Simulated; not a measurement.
# Manganese, dhcp under revPBE: ground state and equation of state, part 2 of 2

Aim: take manganese in the dhcp structure, relax it, solve it on a dense k-mesh, then scale the cell to 7 volumes from 88 to 112 % of the relaxed one and try a fit of the equation of state. Spin polarisation is left out, though the real metal is magnetic, so this state lies above the ground state. The k-meshes are 14×14×4 for the relaxation; 19×19×5 for the dense run; 16×16×5 for the volumes.

DFT, revPBE, plane waves (420 eV) with PAW, scalar-relativistic. The steps go on from the part before.

### Step 8. Equation of state: 104 %

File input.yaml:

```yaml
crystal:
  lattice:
    - [2.5296347977, 0.0, 0.0]
    - [-1.2648173988, 2.1907279971, 0.0]
    - [0.0, 0.0, 8.165124016]
  atoms:
    - { symbol: Mn, position: [1.0, 1.0, 0.0] }
    - { symbol: Mn, position: [1.0, 0.0, 0.5] }
    - { symbol: Mn, position: [0.3333333333, 0.6666666667, 0.25] }
    - { symbol: Mn, position: [0.6666666667, 0.3333333333, 0.75] }
hamiltonian:
  xc: revpbe
  pseudopotentials:
    kind: paw
    paw:
      Mn: "pseudopotentials/Mn.paw"
basis:
  ecutwfc: 420
  fft_grid_basis: typed
kpoints:
  mp_grid: { grid: [16, 16, 5], shift: [0, 0, 0] }
magnetization:
  spin_polarized: false
scf:
  occupations: { method: fermi_dirac, width: 0.1 }
  lower_state_search: "off"
output:
  stress: true
```

The program printed, cut to the lines that bear on the results:

```text
Warning: RAYON_NUM_THREADS=2 ignored (pool sized by the plan → 2); use --threads N
[...]
Pseudopotentials: kind: paw
Pseudopotential: Mn, paw, valence charge 15, recommended cutoff 420 eV (normal), <dir>
Functional definition: revPBE
[...]
Crystal: 4 atoms, lattice volume = 45.249 Å³
Basis set: ecut = 420 eV, 909 PW (Γ)
Bands: 36, of which v1, the nominal top of the filled ones, is band 30 counted from 1 (29 counted from 0)
Symmetry: 24 space group operations
Space group: P63/mmc (ITA 194), of the structure as read, at distance tolerance 3.6e-5 Å
k-points: 90 of 1280
[...]
SCF iter   1: F=—  HF=-15608.271430 eV  |F-HF|=—  |Δ(HF+E_count)|=         —  Δρ=1.07e-2  dr2=2.25e-2  ethr=1.77e-3  ⟨swp⟩=5.1  Hψ=21016  notcnv=0
[...]
SCF iter   7: F=-15608.269625 eV  HF=-15608.269625 eV  |F-HF|=1.73e-10  |Δ(HF+E_count)|=   8.98e-9  Δρ=1.38e-6  dr2=2.40e-10  ethr=1.67e-10  ⟨swp⟩=3.6  Hψ=10187  notcnv=0
[...]
SCF converged after 7 iterations
Free energy (F): -15608.269625 eV
[...]
E sigma→0 (E₀):  -15608.175219 eV
Entropy (-TS):   -0.188812 eV (-47.203 meV/atom)
Fermi energy:    19.156376 eV
[...]
--- Stress (GPa, compression-positive) ---
       -9.561378       0.000000      -0.000000
       -0.000000      -9.561378      -0.000000
       -0.000000      -0.000000      -9.581412
  P = ⅓ Tr σ = -9.5681 GPa (-95.681 kbar)
```

Wall time 3 s (2 threads of Intel Xeon 6975P-C (Granite Rapids), shared host); peak memory 0.45 GiB.

### Step 9. Equation of state: 108 %

Edit input.yaml of step 8 so:

```diff
@@ -2,5 +2,5 @@
   lattice:
-    - [2.5296347977, 0.0, 0.0]
-    - [-1.2648173988, 2.1907279971, 0.0]
-    - [0.0, 0.0, 8.165124016]
+    - [2.561658891, 0.0, 0.0]
+    - [-1.2808294455, 2.2184616754, 0.0]
+    - [0.0, 0.0, 8.2684909894]
   atoms:
```

The program printed, cut to the lines that bear on the results:

```text
Warning: RAYON_NUM_THREADS=2 ignored (pool sized by the plan → 2); use --threads N
[...]
[... 3 set-up lines as earlier in the session ...]
[...]
Crystal: 4 atoms, lattice volume = 46.989 Å³
Basis set: ecut = 420 eV, 945 PW (Γ)
Bands: 36, of which v1, the nominal top of the filled ones, is band 30 counted from 1 (29 counted from 0)
[... 2 set-up lines as earlier in the session ...]
k-points: 90 of 1280
[...]
SCF iter   1: F=—  HF=-15608.124443 eV  |F-HF|=—  |Δ(HF+E_count)|=         —  Δρ=1.12e-2  dr2=3.19e-2  ethr=1.77e-3  ⟨swp⟩=5.1  Hψ=20897  notcnv=0
[...]
SCF iter   7: F=-15608.122231 eV  HF=-15608.122231 eV  |F-HF|=8.57e-9  |Δ(HF+E_count)|=   6.92e-9  Δρ=6.36e-6  dr2=9.83e-9  ethr=1.67e-10  ⟨swp⟩=4.0  Hψ=11946  notcnv=0
[...]
SCF converged after 7 iterations
Free energy (F): -15608.122231 eV
[...]
E sigma→0 (E₀):  -15608.022161 eV
Entropy (-TS):   -0.200141 eV (-50.035 meV/atom)
Fermi energy:    18.312880 eV
[...]
--- Stress (GPa, compression-positive) ---
      -17.263827       0.000000       0.000000
        0.000000     -17.263827       0.000000
        0.000000       0.000000     -17.327385
  P = ⅓ Tr σ = -17.2850 GPa (-172.850 kbar)
```

Run time: 3.7 s. Hardware: 2 threads of Intel Xeon 6975P-C (Granite Rapids), shared host; peak memory 0.44 GiB.

### Step 10. Equation of state: 112 %

Edit input.yaml of step 9 so:

```diff
@@ -2,5 +2,5 @@
   lattice:
-    - [2.561658891, 0.0, 0.0]
-    - [-1.2808294455, 2.2184616754, 0.0]
-    - [0.0, 0.0, 8.2684909894]
+    - [2.5929017127, 0.0, 0.0]
+    - [-1.2964508563, 2.2455187527, 0.0]
+    - [0.0, 0.0, 8.3693361842]
   atoms:
@@ -28 +28,5 @@
   stress: true
+  write_density: true
+  write_potential: true
+  elf: true
+  volumetric_format: npy
```

The program printed, cut to the lines that bear on the results:

```text
Warning: RAYON_NUM_THREADS=2 ignored (pool sized by the plan → 2); use --threads N
[...]
[... 3 set-up lines as earlier in the session ...]
[...]
Crystal: 4 atoms, lattice volume = 48.730 Å³
Basis set: ecut = 420 eV, 957 PW (Γ)
Bands: 36, of which v1, the nominal top of the filled ones, is band 30 counted from 1 (29 counted from 0)
[... 1 set-up line as earlier in the session ...]
Space group: P63/mmc (ITA 194), of the structure as read, at distance tolerance 3.7e-5 Å
k-points: 90 of 1280
[...]
SCF iter   1: F=—  HF=-15607.902454 eV  |F-HF|=—  |Δ(HF+E_count)|=         —  Δρ=1.20e-2  dr2=4.71e-2  ethr=1.77e-3  ⟨swp⟩=5.0  Hψ=20703  notcnv=0
[...]
SCF iter   7: F=-15607.899648 eV  HF=-15607.899648 eV  |F-HF|=1.61e-8  |Δ(HF+E_count)|=   1.84e-8  Δρ=7.57e-6  dr2=1.76e-8  ethr=1.67e-10  ⟨swp⟩=7.5  Hψ=22007  notcnv=0
[...]
SCF converged after 7 iterations
Free energy (F): -15607.899648 eV
[...]
E sigma→0 (E₀):  -15607.793722 eV
Entropy (-TS):   -0.211851 eV (-52.963 meV/atom)
Fermi energy:    17.528553 eV
[...]
--- Stress (GPa, compression-positive) ---
      -23.427730      -0.000000      -0.000000
       -0.000000     -23.427730      -0.000000
       -0.000000      -0.000000     -23.542029
  P = ⅓ Tr σ = -23.4658 GPa (-234.658 kbar)
--- Band table (eV; the first three rows and the last of 90) ---
[...]
```

Run time: 5.3 s. Hardware: 2 threads of Intel Xeon 6975P-C (Granite Rapids), shared host; peak memory 0.45 GiB.

### Step 11. The equation of state

All volumes keep the relaxed shape and fractional coordinates.

```tsv
V (Å³/atom)	E − E₀ (meV/atom)	P from the stress (GPa)	P from the fit (GPa)
9.572	160.8	45.26	44.88
10.007	65.1	26.81	26.34
10.442	14.4	11.98	11.48
10.877	0.0	0.04	-0.45
11.312	14.8	-9.57	-10.07
11.747	53.0	-17.29	-17.81
12.182	110.2	-23.47	-24.06
```

Fit (Birch-Murnaghan, third order): V₀ = 10.859 Å³/atom, B₀ = 269 GPa, B₀′ = 4.4, largest residual 0.03 meV/atom.

Fit and stress differ a little: one follows E(σ → 0), the other the smeared free energy.

### Step 12. Summary of results

This closing draws on all 2 parts.

```
                                 quantity                                   value
           space group (spins left aside)                      P6_3/mmc (No. 194)
                        conventional cell  a = 2.497 Å, c = 8.059 Å (c/a = 3.228)
                                   volume                          10.877 Å³/atom
                        shortest distance                                 2.477 Å
                          gap on the mesh            none (levels filled in part)
relative to alpha-Mn (A12), ferrimagnetic                            +88 meV/atom
                              V₀, B₀, B₀′            10.859 Å³/atom, 269 GPa, 4.4
```

From the guessed start the volume shrank by 7.4 % in 6 steps. Against the reference form of manganese (alpha-Mn (A12), ferrimagnetic, computed apart with the same settings) it stands 88 meV/atom higher; part of this is magnetic energy, as this run has no moments. No gap shows: it is a metal or semimetal at this level. B₀ comes out at 269 GPa; letting shape and positions relax at each volume could only lower it. Relaxation kept the symmetry; phonons were not checked.
